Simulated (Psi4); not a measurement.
**MP2/def2-QZVP (density fitting, density fitting for correlation, sweep point 5) run of GaF (SMILES [F][Ga])**

What is the vertical ionisation energy of GaF at MP2/def2-QZVP (density fitting, density fitting for correlation, sweep point 5)? 

Program for the calculation: Psi4 1.11.

### 1 The structure to begin with

The species is GaF (2 atoms), meant as a singlet with charge 0. As SMILES, `[F][Ga]`. Geometry: a GFN2-xTB relaxation, a rough one for these elements and not checked as a minimum.

Bond lengths: F1–Ga2 1.799 Å.

### 2 The energy at MP2/def2-QZVP (density fitting, density fitting for correlation, sweep point 5)

job.in reads:

```
memory 1600 MB

molecule m {
  0 1
  F      0.000000     0.000000     0.000000
  Ga     0.000000     0.000000     1.799150
  symmetry c1
}

set reference rhf
set puream true
set scf_type df
set num_frozen_docc 10

e_tot, wfn = energy("mp2/def2-QZVP", return_wfn=True)
print_variables()
```

Run with:

```
$ psi4 -i job.in -o job.out -n 1
```

job.out, cut to the lines that bear on the results:

```text
[...]
  Running in c1 symmetry.
[...]
  Nuclear repulsion =   82.061218784942895
[...]
  Multiplicity = 1
[...]
  Nalpha       = 20
  Nbeta        = 20
[...]
    Number of basis functions: 132
[...]
   @DF-RHF iter   1: -2021.32789020534483   -3.41484e+00   2.49833e-02 DIIS/ADIIS
[...]
   @DF-RHF iter  11: -2022.83462152762922   -2.02363e-11   4.71187e-09 DIIS
[...]
    Orbital Energies [Eh]
    ---------------------
    Doubly Occupied:
       1A   -378.826800     2A    -48.175476     3A    -42.502062
       4A    -42.502062     5A    -42.500159     6A    -26.215003
       7A     -6.404452     8A     -4.494886     9A     -4.494886
      10A     -4.489494    11A     -1.495340    12A     -1.208560
      13A     -1.208560    14A     -1.203406    15A     -1.203406
      16A     -1.199317    17A     -0.631297    18A     -0.576373
      19A     -0.576373    20A     -0.368559
[...]
  @DF-RHF Final Energy: -2022.83462152762922
   => Energetics <=
    Nuclear Repulsion Energy =             82.0612187849428949
    One-Electron Energy =               -2989.2387382073029585
    Two-Electron Energy =                 884.3428978947306405
    Total Energy =                      -2022.8346215276294515
[...]
 Multipole Moments:
 ------------------------------------------------------------------------------------
     Multipole            Electronic (a.u.)      Nuclear  (a.u.)        Total (a.u.)
 ------------------------------------------------------------------------------------
 L = 1.  Multiply by 2.5417464519 to convert [e a0] to [Debye]
 Dipole X            :         -0.0000000            0.0000000           -0.0000000
 Dipole Y            :          0.0000000            0.0000000            0.0000000
 Dipole Z            :          2.1590767           -1.2134090            0.9456678
 Magnitude           :                                                    0.9456678
[...]
```

Wall time 3.3 s (1 thread of Intel Xeon Platinum 8259CL at 2.50GHz (Skylake/Cascade Lake), shared host); peak memory 0.34 GiB.

### 3 The doublet cation, same level

input.dat reads:

```
memory 1600 mb

molecule {
  1 2
  F      0.000000     0.000000     0.000000
  Ga     0.000000     0.000000     1.799150
  symmetry c1
}

set globals {
  basis           def2-QZVP
  reference       uhf
  puream          true
  scf_type        df
  num_frozen_docc 10
  maxiter         150
}

e_tot, wfn = energy("mp2", return_wfn=True)
print_variables()
```

Run with:

```
$ psi4 -i input.dat -o output.dat -n 1
```

output.dat, cut to the lines that bear on the results:

```text
[...]
  Running in c1 symmetry.
[...]
  Nuclear repulsion =   82.061218784942895
[...]
  Multiplicity = 2
[...]
  Nalpha       = 20
  Nbeta        = 19
[...]
    Number of basis functions: 132
[...]
   @DF-UHF iter   1: -2021.16257843169342   -3.24953e+00   2.42185e-02 ADIIS/DIIS
[...]
   @DF-UHF iter  14: -2022.48910406600476   -1.22782e-11   5.68706e-09 DIIS
[...]
   @S^2 Observed:                7.644886418E-01
[...]
    Orbital Energies [Eh]
    ---------------------
    Alpha Occupied:
       1A   -379.189119     2A    -48.533512     3A    -42.860250
       4A    -42.860250     5A    -42.858003     6A    -26.507833
       7A     -6.764791     8A     -4.854500     9A     -4.854500
      10A     -4.847906    11A     -1.783331    12A     -1.568184
      13A     -1.568184    14A     -1.560933    15A     -1.560933
      16A     -1.553499    17A     -0.927187    18A     -0.851316
      19A     -0.851316    20A     -0.723696
    Alpha Virtual:
      21A     -0.223857    22A     -0.223857    23A     -0.128279
      24A     -0.062129    25A     -0.015410    26A     -0.015410
[...]
  @DF-UHF Final Energy: -2022.48910406600476
   => Energetics <=
    Nuclear Repulsion Energy =             82.0612187849428949
    One-Electron Energy =               -2975.8804085838573883
    Two-Electron Energy =                 871.3300857329098790
    Total Energy =                      -2022.4891040660045292
  UHF NO Occupations:
  HONO-2 :   18  A 1.9998430
  HONO-1 :   19  A 1.9932785
[...]
 Multipole Moments:
 ------------------------------------------------------------------------------------
     Multipole            Electronic (a.u.)      Nuclear  (a.u.)        Total (a.u.)
 ------------------------------------------------------------------------------------
 L = 1.  Multiply by 2.5417464519 to convert [e a0] to [Debye]
 Dipole X            :          0.0000000            0.0000000            0.0000000
 Dipole Y            :          0.0000000            0.0000000            0.0000000
 Dipole Z            :          3.0676554           -1.2134090            1.8542464
 Magnitude           :                                                    1.8542464
[...]
```

Wall time 3.9 s (1 thread of Intel Xeon Platinum 8259CL at 2.50GHz (Skylake/Cascade Lake), shared host); peak memory 0.34 GiB.

### 4 Outcome

At MP2/def2-QZVP (density fitting, density fitting for correlation, sweep point 5), 10 core orbitals frozen:

| quantity | value |
| --- | --- |
| singlet GaF: total energy | -2023.36650 Eh |
| singlet GaF: HOMO energy (Hartree–Fock orbitals) | -10.03 eV |
| singlet GaF: LUMO energy (Hartree–Fock orbitals) | 0.85 eV |
| singlet GaF: HOMO–LUMO gap (Hartree–Fock orbitals) | 10.88 eV |
| singlet GaF: correlation energy (10 core orbitals frozen) | -531.9 mEh |
| doublet cation: total energy | -2022.98372 Eh |
| doublet cation: HOMO energy (Hartree–Fock orbitals) (highest over α and β) | -19.69 eV |
| doublet cation: LUMO energy (Hartree–Fock orbitals) (lowest over α and β) | -8.84 eV |
| doublet cation: correlation energy (10 core orbitals frozen) | -494.6 mEh |
| doublet cation: ⟨S²⟩ of the reference determinant | 0.764 |
| vertical ionisation energy (to the doublet cation) | 10.416 eV |

Removing an electron at fixed nuclei costs 10.42 eV (1005 kJ/mol).
